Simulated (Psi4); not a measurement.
# CH3BFNO (SMILES NC1(F)BO1): B3LYP/6-31G(d) (spherical functions)

Aim: the energy change on altering one bond length of CH3BFNO at B3LYP/6-31G* (spherical functions), from 2 runs. 

The results are computed with Psi4 1.11.

2 further runs of the same task are left out: 2 set aside as unsound or not needed.

### Step 1. The structure to begin with

CH3BFNO has 8 atoms, charge 0, and is taken as a singlet. SMILES: `NC1(F)BO1`. The shape is that of a PBE0-D4/def2-TZVP optimisation. This is one conformer, not always the lowest.

Bond lengths: N1–C2 1.387 Å, C2–F3 1.372 Å, C2–B4 1.510 Å, C2–O5 1.462 Å, B4–O5 1.335 Å, N1–H6 1.009 Å, N1–H7 1.013 Å, B4–H8 1.182 Å. Some angles: N1–C2–F3 113.8°, N1–C2–B4 127.1°, N1–C2–O5 115.3°, F3–C2–B4 118.6°, F3–C2–O5 108.3°, B4–C2–O5 53.3°, C2–B4–O5 61.5°, C2–O5–B4 65.2°, C2–N1–H6 112.2°, C2–N1–H7 112.6°.

### Step 2. Energy and gradient at B3LYP/6-31G(d) (spherical functions)

Contents of calc.in:

```
memory 2200 mb

molecule {
  0 1
  N     -0.431000     1.148400     0.184600
  C      0.054100    -0.061200    -0.289600
  F      0.122100    -0.132700    -1.658300
  B      0.337600    -1.307200     0.515100
  O      1.346900    -0.473000     0.255300
  H     -1.439500     1.170100     0.211400
  H     -0.075300     1.941600    -0.336200
  H      0.177200    -2.343100     1.061900
  symmetry c1
  no_reorient
  no_com
}

set {
  basis                6-31G*
  puream               true
  e_convergence        1e-09
  d_convergence        1e-08
  scf_type             pk
  dft_radial_points    99
  dft_spherical_points 590
}

result = gradient('b3lyp')
print_variables()
```

Run with:

```bash
$ psi4 -i calc.in -o calc.out -n 1
```

calc.out:

```text
[...]
  Running in c1 symmetry.
[...]
  Nuclear repulsion =  167.411286225685387
[...]
  Multiplicity = 1
[...]
  Nalpha       = 19
  Nbeta        = 19
[...]
    Number of basis functions: 76
[...]
   @RKS iter   1:  -294.32184270963552   -1.53265e-01   9.83625e-03 ADIIS/DIIS
[...]
   @RKS iter  12:  -294.55469573962063   -2.95586e-12   3.04800e-09 DIIS
[...]
    Orbital Energies [Eh]
    ---------------------
    Doubly Occupied:
       1A    -24.681002     2A    -19.181775     3A    -14.334175
       4A    -10.320845     5A     -6.787451     6A     -1.206147
       7A     -1.072391     8A     -0.908142     9A     -0.634613
      10A     -0.553541    11A     -0.532933    12A     -0.507689
      13A     -0.484147    14A     -0.428403    15A     -0.412109
      16A     -0.380259    17A     -0.361665    18A     -0.281674
      19A     -0.274120
[...]
  @RKS Final Energy:  -294.55469573962063
   => Energetics <=
    Nuclear Repulsion Energy =            167.4112862256853873
    One-Electron Energy =                -735.9576956981670719
    Two-Electron Energy =                 303.6346214644636916
    DFT Exchange-Correlation Energy =     -29.6429077316026941
    Empirical Dispersion Energy =           0.0000000000000000
    VV10 Nonlocal Energy =                  0.0000000000000000
    Total Energy =                       -294.5546957396206267
[...]
 Multipole Moments:
 ------------------------------------------------------------------------------------
     Multipole            Electronic (a.u.)      Nuclear  (a.u.)        Total (a.u.)
 ------------------------------------------------------------------------------------
 L = 1.  Multiply by 2.5417464519 to convert [e a0] to [Debye]
 Dipole X            :        -18.7573117           18.0130584           -0.7442533
 Dipole Y            :          6.0020479           -5.8092071            0.1928409
 Dipole Z            :         18.6545875          -18.5478509            0.1067366
 Magnitude           :                                                    0.7762044
[...]
  -Total Gradient:
     Atom            X                  Y                   Z
    ------   -----------------  -----------------  -----------------
       1       -0.000026723233    -0.004220872713    -0.007844122162
       2        0.006094160160     0.002658719007     0.001832530147
       3        0.000002507377     0.000547188986     0.008951751877
       4        0.003603631380     0.005202004053    -0.002477202443
       5       -0.013499753506    -0.000409395772    -0.003594775159
       6        0.004491408912    -0.001083354657     0.000558672150
       7       -0.000691363240    -0.003227914924     0.002867527512
       8        0.000019060430     0.000536071789    -0.000300080853
[...]
```

Wall time 13 s (1 thread of Intel Xeon 6975P-C (Granite Rapids), shared host); peak memory 1.1 GiB.

### Step 3. The distorted shape at the same level

Contents of ch3bfno.py:

```python
import psi4

psi4.set_memory('2200 MB')
psi4.set_num_threads(1)
psi4.set_output_file('ch3bfno.out', False)

molecule = psi4.geometry("""
N     -0.95200245     2.51309386     0.48328234
C      0.10223418    -0.11565124    -0.54726469
F      0.23073556    -0.25076666    -3.13373283
B      0.63797154    -2.47024999     0.97339793
O      2.54527212    -0.89384046     0.48244708
H     -2.85779124     2.55410092     0.53392700
H     -0.27982687     4.01202462    -0.50088703
H      0.33485947    -4.42781728     2.00670017
units bohr
symmetry c1
no_reorient
no_com
""")

psi4.set_options({
    'puream': True,
    'e_convergence': 1e-09,
    'd_convergence': 1e-08,
    'scf_type': 'pk',
    'dft_radial_points': 99,
    'dft_spherical_points': 590,
})

result, w = psi4.gradient("b3lyp/6-31G*", return_wfn=True)
psi4.oeprop(w, "MULLIKEN_CHARGES", "MAYER_INDICES", "DIPOLE")
print('gradient / Eh bohr^-1')
print(result.np.round(6))
print(f'energy = {w.energy():.10f} Eh')
```

Run with:

```bash
$ python ch3bfno.py
```

ch3bfno.out:

```text
[...]
  Running in c1 symmetry.
[...]
  Nuclear repulsion =  162.172174889364385
[...]
  Multiplicity = 1
[...]
  Nalpha       = 19
  Nbeta        = 19
[...]
    Number of basis functions: 76
[...]
   @RKS iter   1:  -294.30402309581393   -3.77896e-01   9.83971e-03 ADIIS/DIIS
[...]
   @RKS iter  12:  -294.53572544573410   -2.33058e-12   3.58394e-09 DIIS
[...]
    Orbital Energies [Eh]
    ---------------------
    Doubly Occupied:
       1A    -24.693528     2A    -19.194167     3A    -14.334288
       4A    -10.338074     5A     -6.796389     6A     -1.213153
       7A     -1.080295     8A     -0.860889     9A     -0.638148
      10A     -0.544452    11A     -0.517634    12A     -0.500965
      13A     -0.483185    14A     -0.436258    15A     -0.418377
      16A     -0.379154    17A     -0.367140    18A     -0.288665
      19A     -0.262995
[...]
  @RKS Final Energy:  -294.53572544573410
   => Energetics <=
    Nuclear Repulsion Energy =            162.1721748893643849
    One-Electron Energy =                -725.4842685190297971
    Two-Electron Energy =                 298.3415493315662275
    DFT Exchange-Correlation Energy =     -29.5651811476348314
    Empirical Dispersion Energy =           0.0000000000000000
    VV10 Nonlocal Energy =                  0.0000000000000000
    Total Energy =                       -294.5357254457341014
[...]
  -Total Gradient:
     Atom            X                  Y                   Z
    ------   -----------------  -----------------  -----------------
       1       -0.038179048239     0.066819846680     0.010156430386
       2        0.029284681756    -0.062488048970    -0.011344807668
       3        0.004213255993    -0.006121499058    -0.004219466373
       4        0.007959334712     0.003417203086    -0.005427144433
       5       -0.005956841616    -0.009798155352    -0.002253567130
       6        0.004827892470     0.005651639901     0.005665691319
       7       -0.002136810011     0.002305535512     0.007307463616
       8       -0.000017837818     0.000212140476     0.000121496730
[...]
 Multipole Moments:
 ------------------------------------------------------------------------------------
     Multipole            Electronic (a.u.)      Nuclear  (a.u.)        Total (a.u.)
 ------------------------------------------------------------------------------------
 L = 1.  Multiply by 2.5417464519 to convert [e a0] to [Debye]
 Dipole X            :        -17.4253501           16.7752840           -0.6500661
 Dipole Y            :          2.7523675           -2.7228157            0.0295517
 Dipole Z            :         17.3870863          -17.3379008            0.0491855
 Magnitude           :                                                    0.6525937
[...]
  Mulliken Charges: (a.u.)
   Center  Symbol    Alpha    Beta     Spin     Total
       1     N     3.88689  3.88689  0.00000 -0.77377
       2     C     2.74047  2.74047  0.00000  0.51906
       3     F     4.65574  4.65574  0.00000 -0.31148
       4     B     2.38067  2.38067  0.00000  0.23865
       5     O     4.16942  4.16942  0.00000 -0.33884
       6     H     0.33755  0.33755  0.00000  0.32491
       7     H     0.33896  0.33896  0.00000  0.32207
       8     H     0.49030  0.49030  0.00000  0.01940
   Total alpha = 19.00000, Total beta = 19.00000, Total charge =  0.00000
[...]
```

The script printed:

```text
gradient / Eh bohr^-1
[[-3.8179e-02  6.6820e-02  1.0156e-02]
 [ 2.9285e-02 -6.2488e-02 -1.1345e-02]
 [ 4.2130e-03 -6.1210e-03 -4.2190e-03]
 [ 7.9590e-03  3.4170e-03 -5.4270e-03]
 [-5.9570e-03 -9.7980e-03 -2.2540e-03]
 [ 4.8280e-03  5.6520e-03  5.6660e-03]
 [-2.1370e-03  2.3060e-03  7.3070e-03]
 [-1.8000e-05  2.1200e-04  1.2100e-04]]
energy = -294.5357254457 Eh
```

Wall time 13 s (1 thread of Intel Xeon 6975P-C (Granite Rapids), shared host); peak memory 1.1 GiB.

### Step 4. Results

At B3LYP/6-31G* (spherical functions):

| quantity | value |
| --- | --- |
| first shape: total energy | -294.55470 Eh |
| first shape: dipole moment | 1.97 D |
| first shape: HOMO energy | -7.46 eV |
| first shape: LUMO energy | -0.43 eV |
| first shape: HOMO–LUMO gap | 7.03 eV |
| first shape: largest force on an atom | 0.719 eV/Å |
| distorted shape: total energy | -294.53573 Eh |
| distorted shape: dipole moment | 1.66 D |
| distorted shape: HOMO energy | -7.16 eV |
| distorted shape: LUMO energy | -0.63 eV |
| distorted shape: HOMO–LUMO gap | 6.53 eV |
| distorted shape: largest force on an atom | 3.992 eV/Å |
| energy change with the N1–C2 bond stretched from 1.387 to 1.595 Å | 0.516 eV |

What this shows: With the N1–C2 bond stretched from 1.387 to 1.595 Å the energy rises by 0.52 eV (49.8 kJ/mol). The first shape isn't relaxed at this level, so the change isn't measured from a minimum. The largest force (first shape) is 0.72 eV/Å: the shape isn't a stationary point for this species at this level. Mulliken charges (distorted shape) run from -0.77 on N1 to +0.52 on C2.
